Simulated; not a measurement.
**ZnB2: candidate structures**

2 trial structures of ZnB2 are relaxed, then compared.

Program: an electronic-structure code. Level of theory: DFT PBE, scalar-relativistic, plane waves, PAW. These are calculated values, not measurements.

1 further run of the same task is left out (it didn't finish).

## Step 1: The system as given

It takes space group R3m (No. 160, trigonal). Conventional cell: a = 2.469 Å, b = 2.469 Å, c = 14.339 Å, α = 90.00°, β = 90.00°, γ = 120.00°. Zn (site symmetry 3m) has 6 B at 1.85 Å as nearest neighbours. B (site symmetry 3m) has 3 Zn at 1.85 Å as nearest neighbours.

As a file:

```
CELL_PARAMETERS angstrom
1.23450 0.71274 4.77979
-1.23450 0.71274 4.77979
0.00000 -1.42548 4.77979
ATOMIC_POSITIONS crystal
Zn 0.00000 0.00000 0.00000
B 0.74840 0.74840 0.74840
B 0.58490 0.58490 0.58490
```

This is candidate A: 3R molybdenite type (R3m, No. 160).

## Step 2: A first look at the start (candidate A)

File input.yaml:

```yaml
crystal:
  lattice:
    - [1.2344977031, 0.7127375812, 4.7797882483]
    - [-1.2344977031, 0.7127375812, 4.7797882483]
    - [0.0, -1.4254751623, 4.7797882483]
  atoms:
    - { symbol: Zn, position: [0.0, 0.0, 0.0] }
    - { symbol: B, position: [0.7484, 0.7484, 0.7484] }
    - { symbol: B, position: [0.5849, 0.5849, 0.5849] }
basis:
  ecutwfc: 420
kpoints:
  mp_grid: { grid: [12, 12, 12] }
hamiltonian:
  xc: pbe
scf:
  occupations: { method: gaussian, width: 0.1 }
  lower_state_search: "off"
output:
  forces: true
  stress: true
  eigenvalues: true
```

On the command line:

```sh
dft run input.yaml --threads 1 --pin off --max-ram 2560MiB --backend cpu --events-out ev --progress --plain --runs-dir out
```

Standard output, cut to the lines that bear on the results:

```text
Warning: RAYON_NUM_THREADS=1 ignored (pool sized by the plan → 1); use --threads N
[...]
Pseudopotentials: kind: paw
Pseudopotential: Zn, paw, valence charge 12, recommended cutoff 420 eV (normal), Zn.paw
Pseudopotential: B, paw, valence charge 3, recommended cutoff 420 eV (normal), B.paw
Functional definition: PBE
[...]
Crystal: 3 atoms, lattice volume = 25.234 Å³
Basis set: ecut = 420 eV, 471 PW (Γ), FFT grids on a1−a3, a2−a3, a3, exchange–correlation on 36×36×72 points (8 copies of the dense FFT grid, shifted against one another)
Bands: 13, of which v1, the nominal top of the filled ones, is band 9 counted from 1 (8 counted from 0)
Symmetry: 6 space group operations
[...]
SCF converged after 7 iterations
Free energy (F): -3620.983940 eV
[...]
E sigma→0 (E₀):  -3620.980930 eV
Entropy (-TS):   -0.006020 eV (-2.007 meV/atom)
Fermi energy:    13.273030 eV
[...]
--- Forces (eV/Å), atoms counted from 1 ---
  atom   1  Zn     0.00000000    -0.00000000    -0.02280529
  atom   2  B      0.00000000     0.00000000     8.17079087
  atom   3  B      0.00000000    -0.00000000    -8.14800862
[...]
--- Stress (GPa, compression-positive) ---
      103.629371       0.000000      -0.000000
        0.000000     103.629371      -0.000000
        0.000000      -0.000000      94.355404
  P = ⅓ Tr σ = 100.5380 GPa (1005.380 kbar)
--- Band table (eV; the first three rows and the last of 189) ---
  k-point 0: bands = ["-3.6091", "1.6618", "2.3023", "2.3023", "2.9476", "3.0182", "3.0182", "7.1222", "16.8622", "19.9955", "19.9955", "20.5914", "20.5914"]
[...]
```

Run time: 8.9 s. Hardware: 1 thread of Arm Neoverse V1, shared host; peak memory 0.35 GiB.

Read-out: pressure 100.5 GPa, largest force 8.17 eV/Å, gap on this mesh none (metal). Stress or forces are large, so a loose relaxation on a coarse mesh comes first.

## Step 3: Coarse relaxation (candidate A)

input.yaml: that of step 2 with these lines changed.

```diff
@@ -22 +22,6 @@
   eigenvalues: true
+relax:
+  adjacent_minimum: "off"
+  f_tol: 0.04
+  max_steps: 70
+  cell: { stress_tol: 0.4 }
```

On the command line:

```sh
dft run input.yaml --threads 1 --pin off --max-ram 2560MiB --backend cpu --events-out ev --progress --plain --runs-dir out
```

Standard output:

```text
Warning: RAYON_NUM_THREADS=1 ignored (pool sized by the plan → 1); use --threads N
basis.fft_grid_basis auto: the FFT boxes are laid along the combinations [[1, 0, -1], [0, 1, -1], [0, 0, 1]] of the cell's own vectors, 2.469, 2.469 and 4.988 Å long. The dense box has 18×18×36 points. Along the cell's own vectors, as sized, it would have 36×36×36, 4.00 times as many. Of the 6 symmetry operations that the crystal satisfies within crystal.symmetry.tolerance (time reversal apart; of a slab, those that keep its plane) the dense box along the cell's own vectors carries 6, and the one as laid loses 4 of those. basis.fft_grid_basis: typed keeps the cell's own vectors: state it where this run's energies or levels are differenced outside the engine with another run's, or held beside a run that keeps those vectors.
Engine: dft, aarch64-unknown-linux-gnu
[... 4 set-up lines as earlier in the session ...]
  parameter kappa = 0.804
  parameter beta = 0.06672455060314922
  exchange = pbe_x(kappa = kappa, mu = beta*pi^2/3)
  correlation = pbe_c(beta = beta)
Crystal: 3 atoms, lattice volume = 25.234 Å³
Basis set: ecut = 420 eV, 471 PW (Γ), FFT grids on a1−a3, a2−a3, a3, exchange–correlation on 36×36×72 points (8 copies of the dense FFT grid, shifted against one another)
Bands: 13, of which v1, the nominal top of the filled ones, is band 9 counted from 1 (8 counted from 0)
[... 1 set-up line as earlier in the session ...]
Space group: R3m (ITA 160), of the structure as read, at distance tolerance 2.9e-5 Å
k-points: 189 of 1728 (time reversal used)
Non-local potential: Zn, projectors of the file, l = 0: 2, l = 1: 2, l = 2: 3, l = 3: 1
Non-local potential: B, projectors of the file, l = 0: 2, l = 1: 2, l = 2: 1
PAW form: soft (Blöchl's): semilocal exchange-correlation on the pseudo side does not see the compensation charge
PAW one-centre angular grid: Zn, 590 points (default); XC on 64 Gauss nodes
PAW one-centre angular grid: B, 110 points (default); XC on 64 Gauss nodes
Initial density: superposition of atomic densities (neutral atoms: chi_scale 0, normalization atom), corrected by the library's trained network
Initial wavefunctions: pseudopotential atomic-orbital guess
Functional: x = pbe(κ = 0.804, μ = 0.2195149727645171), c = pbe(β = 0.06672455060314922)
SCF iter   1: F=—  HF=-3620.989917 eV  |F-HF|=—  |Δ(HF+E_count)|=         —  Δρ=1.09e-2  dr2=3.08e-2  ethr=1.77e-3  ⟨swp⟩=5.6  Hψ=14584  notcnv=0
preconditioner: auto → none  [metal: Δε(μ)=0.013 eV  Ē_g=12.375 eV  σ=0.100 eV  W_gap=0.07  n_scr=2 (ndim 8)  ℏωp=31.4 eV  f_vac=0.000  D(μ)=1.20/eV (n_scr^D=4)  sad-step TF]
SCF iter   2: F=—  HF=-3620.986038 eV  |F-HF|=—  |Δ(HF+E_count)|=   3.88e-3  Δρ=5.72e-3  dr2=1.12e-2  ethr=1.71e-4  ⟨swp⟩=1.7  Hψ=4226  notcnv=0  defer=4
SCF iter   3: F=—  HF=-3620.985499 eV  |F-HF|=—  |Δ(HF+E_count)|=   5.39e-4  Δρ=3.73e-3  dr2=6.12e-3  ethr=6.22e-5  ⟨swp⟩=2.7  Hψ=4863  notcnv=0  defer=9
SCF iter   4: F=—  HF=-3620.983914 eV  |F-HF|=—  |Δ(HF+E_count)|=   1.58e-3  Δρ=7.40e-4  dr2=1.37e-4  ethr=3.40e-5  ⟨swp⟩=2.5  Hψ=3733  notcnv=0  defer=7
SCF iter   5: F=—  HF=-3620.983939 eV  |F-HF|=—  |Δ(HF+E_count)|=   2.52e-5  Δρ=3.33e-4  dr2=1.23e-5  ethr=7.61e-7  ⟨swp⟩=2.2  Hψ=4371  notcnv=0  defer=24
SCF iter   6: F=—  HF=-3620.983940 eV  |F-HF|=—  |Δ(HF+E_count)|=   7.70e-7  Δρ=4.04e-5  dr2=8.09e-7  ethr=6.83e-8  ⟨swp⟩=2.7  Hψ=4251  notcnv=0  defer=24
SCF iter   7: F=-3620.983940 eV  HF=-3620.983940 eV  |F-HF|=7.56e-9  |Δ(HF+E_count)|=   1.13e-7  Δρ=1.01e-5  dr2=1.86e-8  ethr=5.56e-10  ⟨swp⟩=7.1  Hψ=12544  notcnv=0
SCF 1 converged in 7 iterations: F = -3620.983940 eV  dr2 = 1.86e-8
relax step   1: F+E_penalty+E_count = -3620.98394004 eV  Δ(F+E_penalty+E_count) = +0.000e0 eV  max|allowed force component| = 8.171e0 eV/Å  Δτ_max = 0.0000 Å  P = +100.538 GPa  Ω = 25.234 Å³  (7 SCF iters, dr2 threshold 1.00e-7 eV, accepted)
Crystal: 3 atoms, lattice volume = 26.011 Å³
Basis set: ecut = 420 eV, 519 PW (Γ), FFT grids on a1−a3, a2−a3, a3, exchange–correlation on 36×36×72 points (8 copies of the dense FFT grid, shifted against one another)
Initial density: handed on by an earlier stage of this run
Initial wavefunctions: those handed on with the density
iter 1 solved again at ethr=6.97e-4 eV; its pass at ethr=3.10e-3 eV (dr2=1.25e-1 eV) is discarded
SCF iter   1: F=—  HF=-3623.371813 eV  |F-HF|=—  |Δ(HF+E_count)|=         —  Δρ=2.24e-2  dr2=1.24e-1  ethr=6.97e-4  ⟨swp⟩=1.4  Hψ=21187  notcnv=0
preconditioner: auto → none  [metal: Δε(μ)=0.016 eV  Ē_g=11.655 eV  σ=0.100 eV  W_gap=0.09  n_scr=2 (ndim 8)  ℏωp=30.9 eV  f_vac=0.000  D(μ)=0.90/eV (n_scr^D=2)]
SCF iter   2: F=—  HF=-3623.334802 eV  |F-HF|=—  |Δ(HF+E_count)|=   3.70e-2  Δρ=6.12e-3  dr2=1.27e-2  ethr=6.90e-4  ⟨swp⟩=2.8  Hψ=4916  notcnv=0
SCF iter   3: F=—  HF=-3623.330959 eV  |F-HF|=—  |Δ(HF+E_count)|=   3.84e-3  Δρ=3.13e-3  dr2=1.31e-3  ethr=7.07e-5  ⟨swp⟩=2.3  Hψ=4094  notcnv=0
SCF iter   4: F=—  HF=-3623.330799 eV  |F-HF|=—  |Δ(HF+E_count)|=   1.60e-4  Δρ=1.46e-3  dr2=2.64e-4  ethr=7.25e-6  ⟨swp⟩=2.2  Hψ=4318  notcnv=0
SCF iter   5: F=—  HF=-3623.330798 eV  |F-HF|=—  |Δ(HF+E_count)|=   1.31e-6  Δρ=4.02e-4  dr2=1.70e-5  ethr=1.47e-6  ⟨swp⟩=2.3  Hψ=3890  notcnv=0
SCF iter   6: F=—  HF=-3623.330807 eV  |F-HF|=—  |Δ(HF+E_count)|=   9.15e-6  Δρ=8.54e-5  dr2=1.01e-6  ethr=9.44e-8  ⟨swp⟩=2.1  Hψ=3916  notcnv=0
SCF iter   7: F=-3623.330807 eV  HF=-3623.330807 eV  |F-HF|=1.68e-8  |Δ(HF+E_count)|=   6.74e-7  Δρ=1.41e-5  dr2=4.24e-8  ethr=1.67e-9  ⟨swp⟩=7.8  Hψ=14452  notcnv=0
SCF 2 converged in 7 iterations: F = -3623.330807 eV  dr2 = 4.24e-8
relax step   2: F+E_penalty+E_count = -3623.33080745 eV  Δ(F+E_penalty+E_count) = -2.347e0 eV  max|allowed force component| = 6.289e0 eV/Å  Δτ_max = 0.1361 Å  P = +59.157 GPa  Ω = 26.011 Å³  energy of the carried Pulay correction = -1.909e-3 eV  (7 SCF iters, dr2 threshold 3.00e-7 eV, accepted)
Crystal: 3 atoms, lattice volume = 27.103 Å³
Basis set: ecut = 420 eV, 543 PW (Γ), FFT grids on a1−a3, a2−a3, a3, exchange–correlation on 36×36×72 points (8 copies of the dense FFT grid, shifted against one another)
iter 1 solved again at ethr=1.26e-3 eV; its pass at ethr=3.10e-3 eV (dr2=2.27e-1 eV) is discarded
SCF iter   1: F=—  HF=-3625.581148 eV  |F-HF|=—  |Δ(HF+E_count)|=         —  Δρ=3.28e-2  dr2=2.30e-1  ethr=1.26e-3  ⟨swp⟩=1.1  Hψ=20772  notcnv=0
preconditioner: auto → none  [metal: Δε(μ)=0.006 eV  Ē_g=11.250 eV  σ=0.100 eV  W_gap=0.04  n_scr=2 (ndim 8)  ℏωp=30.3 eV  f_vac=0.000  D(μ)=1.12/eV (n_scr^D=2)]
SCF iter   2: F=—  HF=-3625.515381 eV  |F-HF|=—  |Δ(HF+E_count)|=   6.58e-2  Δρ=6.59e-3  dr2=1.20e-2  ethr=1.26e-3  ⟨swp⟩=3.0  Hψ=5440  notcnv=0
SCF iter   3: F=—  HF=-3625.508718 eV  |F-HF|=—  |Δ(HF+E_count)|=   6.66e-3  Δρ=4.44e-3  dr2=2.51e-3  ethr=6.68e-5  ⟨swp⟩=2.1  Hψ=4794  notcnv=0
SCF iter   4: F=—  HF=-3625.508093 eV  |F-HF|=—  |Δ(HF+E_count)|=   6.26e-4  Δρ=1.72e-3  dr2=3.94e-4  ethr=1.39e-5  ⟨swp⟩=2.0  Hψ=3799  notcnv=0
SCF iter   5: F=—  HF=-3625.508023 eV  |F-HF|=—  |Δ(HF+E_count)|=   7.01e-5  Δρ=2.73e-4  dr2=1.43e-5  ethr=2.19e-6  ⟨swp⟩=2.7  Hψ=4167  notcnv=0
SCF iter   6: F=—  HF=-3625.508020 eV  |F-HF|=—  |Δ(HF+E_count)|=   2.78e-6  Δρ=5.48e-5  dr2=1.13e-6  ethr=7.92e-8  ⟨swp⟩=2.0  Hψ=4062  notcnv=0
SCF iter   7: F=-3625.508020 eV  HF=-3625.508020 eV  |F-HF|=7.79e-9  |Δ(HF+E_count)|=   1.74e-8  Δρ=1.28e-5  dr2=3.21e-8  ethr=1.67e-9  ⟨swp⟩=8.3  Hψ=14322  notcnv=0
SCF 3 converged in 7 iterations: F = -3625.508020 eV  dr2 = 3.21e-8
relax step   3: F+E_penalty+E_count = -3625.50801973 eV  Δ(F+E_penalty+E_count) = -2.177e0 eV  max|allowed force component| = 4.651e0 eV/Å  Δτ_max = 0.1903 Å  P = +22.971 GPa  Ω = 27.103 Å³  energy of the carried Pulay correction = -4.494e-3 eV  (7 SCF iters, dr2 threshold 3.00e-7 eV, accepted)
[... from here on, the SCF cycles and remarks between the steps are left out ...]
relax step   4: F+E_penalty+E_count = -3626.98542853 eV  Δ(F+E_penalty+E_count) = -1.477e0 eV  max|allowed force component| = 3.438e0 eV/Å  Δτ_max = 0.1948 Å  P = +8.950 GPa  Ω = 27.252 Å³  energy of the carried Pulay correction = -4.839e-3 eV  (7 SCF iters, dr2 threshold 3.00e-7 eV, accepted)
relax step   5: F+E_penalty+E_count = -3627.80212978 eV  Δ(F+E_penalty+E_count) = -8.167e-1 eV  max|allowed force component| = 1.479e0 eV/Å  Δτ_max = 0.1986 Å  P = +9.388 GPa  Ω = 27.113 Å³  energy of the carried Pulay correction = -4.518e-3 eV  (7 SCF iters, dr2 threshold 3.00e-7 eV, accepted)
relax step   6: F+E_penalty+E_count = -3628.32844970 eV  Δ(F+E_penalty+E_count) = -5.263e-1 eV  max|allowed force component| = 9.284e-1 eV/Å  Δτ_max = 0.1751 Å  P = +19.297 GPa  Ω = 27.017 Å³  energy of the carried Pulay correction = -4.293e-3 eV  (7 SCF iters, dr2 threshold 3.00e-7 eV, accepted)
relax step   7: F+E_penalty+E_count = -3628.81986280 eV  Δ(F+E_penalty+E_count) = -4.914e-1 eV  max|allowed force component| = 8.893e-1 eV/Å  Δτ_max = 0.0992 Å  P = +19.190 GPa  Ω = 27.210 Å³  energy of the carried Pulay correction = -4.742e-3 eV  (6 SCF iters, dr2 threshold 3.00e-7 eV, accepted)
relax step   8: F+E_penalty+E_count = -3629.37319221 eV  Δ(F+E_penalty+E_count) = -5.533e-1 eV  max|allowed force component| = 1.128e0 eV/Å  Δτ_max = 0.1166 Å  P = +8.346 GPa  Ω = 28.356 Å³  energy of the carried Pulay correction = -7.330e-3 eV  (7 SCF iters, dr2 threshold 3.00e-7 eV, accepted)
relax step   9: F+E_penalty+E_count = -3629.80285170 eV  Δ(F+E_penalty+E_count) = -4.297e-1 eV  max|allowed force component| = 7.707e-1 eV/Å  Δτ_max = 0.1688 Å  P = +0.831 GPa  Ω = 28.569 Å³  energy of the carried Pulay correction = -7.800e-3 eV  (7 SCF iters, dr2 threshold 3.00e-7 eV, accepted)
relax step  10: F+E_penalty+E_count = -3629.85855079 eV  Δ(F+E_penalty+E_count) = -5.570e-2 eV  max|allowed force component| = 1.572e-1 eV/Å  Δτ_max = 0.0908 Å  P = -3.505 GPa  Ω = 28.636 Å³  energy of the carried Pulay correction = -7.947e-3 eV  (7 SCF iters, dr2 threshold 3.00e-7 eV, accepted)
relax step  11: F+E_penalty+E_count = -3629.85387996 eV  Δ(F+E_penalty+E_count) = +4.671e-3 eV  max|allowed force component| = 4.969e-1 eV/Å  Δτ_max = 0.0428 Å  P = -3.024 GPa  Ω = 29.013 Å³  energy of the carried Pulay correction = -8.766e-3 eV  (6 SCF iters, dr2 threshold 3.00e-7 eV, rejected (line search))
relax step  12: F+E_penalty+E_count = -3629.87606709 eV  Δ(F+E_penalty+E_count) = -1.752e-2 eV  max|allowed force component| = 1.016e-2 eV/Å  Δτ_max = 0.0087 Å  P = -0.772 GPa  Ω = 28.418 Å³  energy of the carried Pulay correction = -7.468e-3 eV  (7 SCF iters, accepted)
relax step  13: F+E_penalty+E_count = -3629.87763706 eV  Δ(F+E_penalty+E_count) = -1.570e-3 eV  max|allowed force component| = 1.917e-3 eV/Å  Δτ_max = 0.0031 Å  P = +0.088 GPa  Ω = 28.364 Å³  energy of the carried Pulay correction = -7.348e-3 eV  (5 SCF iters, dr2 threshold 3.00e-7 eV, accepted)
relax step  14: F+E_penalty+E_count = -3630.01462174 eV  Δ(F+E_penalty+E_count) = -1.370e-1 eV  max|allowed force component| = 1.175e-2 eV/Å  Δτ_max = 0.0000 Å  P = +4.960 GPa  Ω = 28.364 Å³  stress off target by 7.54e0 GPa  SCF on the basis re-selected at this cell (its energy is not comparable with the rows above)  (7 SCF iters)
relax step  15: F+E_penalty+E_count = -3630.03361463 eV  Δ(F+E_penalty+E_count) = -1.899e-2 eV  max|allowed force component| = 7.933e-3 eV/Å  Δτ_max = 0.0142 Å  P = +1.322 GPa  Ω = 28.919 Å³  energy of the carried Pulay correction = -1.065e-3 eV  (5 SCF iters, dr2 threshold 3.00e-7 eV, accepted)
relax step  16: F+E_penalty+E_count = -3630.03448096 eV  Δ(F+E_penalty+E_count) = -8.663e-4 eV  max|allowed force component| = 4.998e-3 eV/Å  Δτ_max = 0.0024 Å  P = +0.031 GPa  Ω = 29.135 Å³  energy of the carried Pulay correction = -1.501e-3 eV  (5 SCF iters, dr2 threshold 3.00e-7 eV, accepted)
iter 1 solved again at ethr=1.22e-7 eV; its pass at ethr=3.10e-3 eV (dr2=2.20e-5 eV) is discarded
SCF iter   1: F=—  HF=-3630.035774 eV  |F-HF|=—  |Δ(HF+E_count)|=         —  Δρ=4.30e-4  dr2=1.52e-6  ethr=1.22e-7  ⟨swp⟩=3.1  Hψ=19832  notcnv=0
preconditioner: auto → none  [metal: Δε(μ)=0.011 eV  Ē_g=12.240 eV  σ=0.100 eV  W_gap=0.06  n_scr=8 (ndim 8)  ℏωp=29.2 eV  f_vac=0.000  D(μ)=0.67/eV (n_scr^D=2)]
SCF iter   2: F=—  HF=-3630.035957 eV  |F-HF|=—  |Δ(HF+E_count)|=   1.83e-4  Δρ=2.24e-4  dr2=1.02e-6  ethr=8.44e-9  ⟨swp⟩=2.0  Hψ=3879  notcnv=0
SCF iter   3: F=—  HF=-3630.036010 eV  |F-HF|=—  |Δ(HF+E_count)|=   5.34e-5  Δρ=8.76e-5  dr2=3.00e-7  ethr=5.69e-9  ⟨swp⟩=2.0  Hψ=3908  notcnv=0
SCF iter   4: F=-3630.036019 eV  HF=-3630.036019 eV  |F-HF|=1.27e-7  |Δ(HF+E_count)|=   8.97e-6  Δρ=1.00e-5  dr2=1.90e-9  ethr=1.07e-11  ⟨swp⟩=4.0  Hψ=11527  notcnv=0
SCF 17 converged in 4 iterations: F = -3630.036019 eV  dr2 = 1.90e-9
relax step  17: F+E_penalty+E_count = -3630.03601943 eV  Δ(F+E_penalty+E_count) = -1.538e-3 eV  max|allowed force component| = 5.444e-3 eV/Å  Δτ_max = 0.0000 Å  P = +0.016 GPa  Ω = 29.135 Å³  stress off target by 8.48e-2 GPa  SCF on the basis re-selected at this cell (its energy is not comparable with the rows above)  (4 SCF iters)
basis re-selected at this cell: Δ(F+E_penalty+E_count) = -1.538e-3 eV, ΔP = -0.014 GPa vs the last step (what re-selecting the basis moved, of the pressure what is left beyond the Pulay correction that the steps carried, after the strain that the cell walked since its last selection, with what the two solves' SCF thresholds leave and, on support functions, any second-order correction that the steps lacked; it is no measure of the basis error at this ecutwfc). This SCF's stress stands 8.48e-2 GPa from its target on what of the cell is left free (relax.cell.stress_tol is 4.00e-1 GPa) and its largest allowed force component is 5.44e-3 eV/Å (relax.f_tol is 4.00e-2 eV/Å): within both
SCF converged after 4 iterations
Free energy (F): -3630.036019 eV
Harris-Foulkes:  -3630.036019 eV  (|F-HF|=1.27e-7)
Internal energy: -3630.032679 eV  (E = F + TS)
E sigma→0 (E₀):  -3630.034349 eV
Entropy (-TS):   -0.003340 eV (-1.113 meV/atom)
Fermi energy:    10.238079 eV
--- Per-component energies (eV) ---
  E_band       = 67.455500
  E_kinetic    = 227.302121
  E_local      = -1718.296038  (includes V_loc(G=0)·N_el)
  E_nonlocal   = 635.245533
  E_hartree    = 725.201109
  E_xc         = -201.669483
  E_vxc        = -128.604840  (∫ρ·V_xc dr)
  E_paw        = -1982.970485  (= ΣΔE_a)
  E_vpaw       = -398.593044  (= ΣTr[D̂ρ^β])
  E_aug_tail   = -0.000373  (compensation charges beyond the density's cutoff)
  E_ewald      = -1314.845063
  E_smearing   = -0.003340  (= −TS)
  E_closure    = -0.000000  (closes the sum)
  Σ components = -3630.036019   (vs F -3630.036019, Δ=0.00e0)
--- Forces (eV/Å), atoms counted from 1 ---
  atom   1  Zn    -0.00000000     0.00000000     0.00543011
  atom   2  B      0.00000000    -0.00000000    -0.00342775
  atom   3  B     -0.00000000    -0.00000000    -0.00204509
  max |Σ_I F_I| component: 4.27e-5 eV/Å
--- Stress (GPa, compression-positive) ---
        0.067042       0.000000      -0.000000
        0.000000       0.067042      -0.000000
       -0.000000      -0.000000      -0.084789
  P = ⅓ Tr σ = 0.0164 GPa (0.164 kbar)
--- Band table (eV; the first three rows and the last of 189) ---
  k-point 0: bands = ["-3.0522", "2.3107", "2.7403", "2.7403", "2.9427", "2.9427", "6.9570", "10.6598", "10.6598", "11.0456", "16.9829", "16.9829", "18.1206"]
  k-point 1: bands = ["-2.9235", "2.3356", "2.7155", "2.7597", "2.9113", "2.9294", "7.0317", "10.1282", "10.4501", "11.2396", "16.7644", "17.4270", "17.8001"]
  k-point 2: bands = ["-2.5410", "2.3914", "2.6369", "2.7905", "2.8556", "2.9152", "7.2135", "8.8899", "9.9775", "11.7833", "16.0185", "16.9709", "18.5188"]
  k-point 188: bands = ["-1.6555", "1.5433", "2.7069", "2.7069", "2.8370", "2.9927", "2.9927", "10.6622", "10.6622", "16.2584", "16.2584", "18.1924", "18.9424"]
--- Relaxed structure (15 steps of the walk, 14 accepted, 2 SCFs on fresh bases) ---
  F+E_penalty+E_count = -3630.03601943 eV   max|allowed force component| = 5.444e-3 eV/Å   (the final SCF, on the basis selected at the relaxed cell)
  cell:  # Å, volume = 29.1355 Å³
    - [1.5389061216549604, 0.8884878636074384, 3.5514654576685323]
    - [-1.5389061216549604, 0.8884878636074384, 3.5514654576685323]
    - [9.047559600030634e-33, -1.7769757271777245, 3.551465457677826]
  atoms:
    - { symbol: Zn, position: [0.01886332446224874, 0.01886332446224874, 0.018863324462248775] }
    - { symbol: B, position: [0.8217022310893624, 0.8217022310893624, 0.8217022310893624] }
    - { symbol: B, position: [0.492734444448389, 0.492734444448389, 0.4927344444483887] }
```

Wall time 3.1 min (1 thread of Arm Neoverse V1, shared host); peak memory 0.38 GiB.

Step by step:

| step | energy from step 1 (eV/cell) | largest force component (eV/Å) | pressure (GPa) | volume (Å³) |
| --- | --- | --- | --- | --- |
| 1 | 0.0000 | 8.1708 | 100.54 | 25.23 |
| 2 | -2.3469 | 6.2886 | 59.16 | 26.01 |
| 3 | -4.5241 | 4.6508 | 22.97 | 27.10 |
| 4 | -6.0015 | 3.4382 | 8.95 | 27.25 |
| 5 | -6.8182 | 1.4788 | 9.39 | 27.11 |
| 6 | -7.3445 | 0.9284 | 19.30 | 27.02 |
| 7 | -7.8359 | 0.8893 | 19.19 | 27.21 |
| 8 | -8.3893 | 1.1284 | 8.35 | 28.36 |
| 9 | -8.8189 | 0.7707 | 0.83 | 28.57 |
| 10 | -8.8746 | 0.1572 | -3.50 | 28.64 |
| 11 | -8.8699 | 0.4969 | -3.02 | 29.01 |
| 12 | -8.8921 | 0.0102 | -0.77 | 28.42 |
| 13 | -8.8937 | 0.0019 | 0.09 | 28.36 |
| 14 | -9.0307 | 0.0117 | 4.96 | 28.36 |
| 15 | -9.0497 | 0.0079 | 1.32 | 28.92 |
| 16 | -9.0505 | 0.0050 | 0.03 | 29.14 |
| 17 | -9.0521 | 0.0054 | 0.02 | 29.14 |

Step 1 is the start. Steps 14, 17 each repeat the geometry before them on a plane-wave basis chosen anew, so the energy can jump there without any move. Step 11 was tried and not accepted.

Lengths and angles in the start's conventional setting:

|  | before | after | change |
| --- | --- | --- | --- |
| a (Å) | 2.469 | 3.078 | +24.7 % |
| b (Å) | 2.469 | 3.078 | +24.7 % |
| c (Å) | 14.339 | 10.654 | -25.7 % |
| volume (Å³/atom) | 8.41 | 9.71 | +15.5 % |
| shortest distance (Å) | 1.845 | 1.778 | -3.7 % |
| space group (0.01 Å) | R3m | R3m | same |

Forces and stress were held to the start's 6 operations: a distortion of lower symmetry was not tested.

(Part 1 of 3 ends here.)
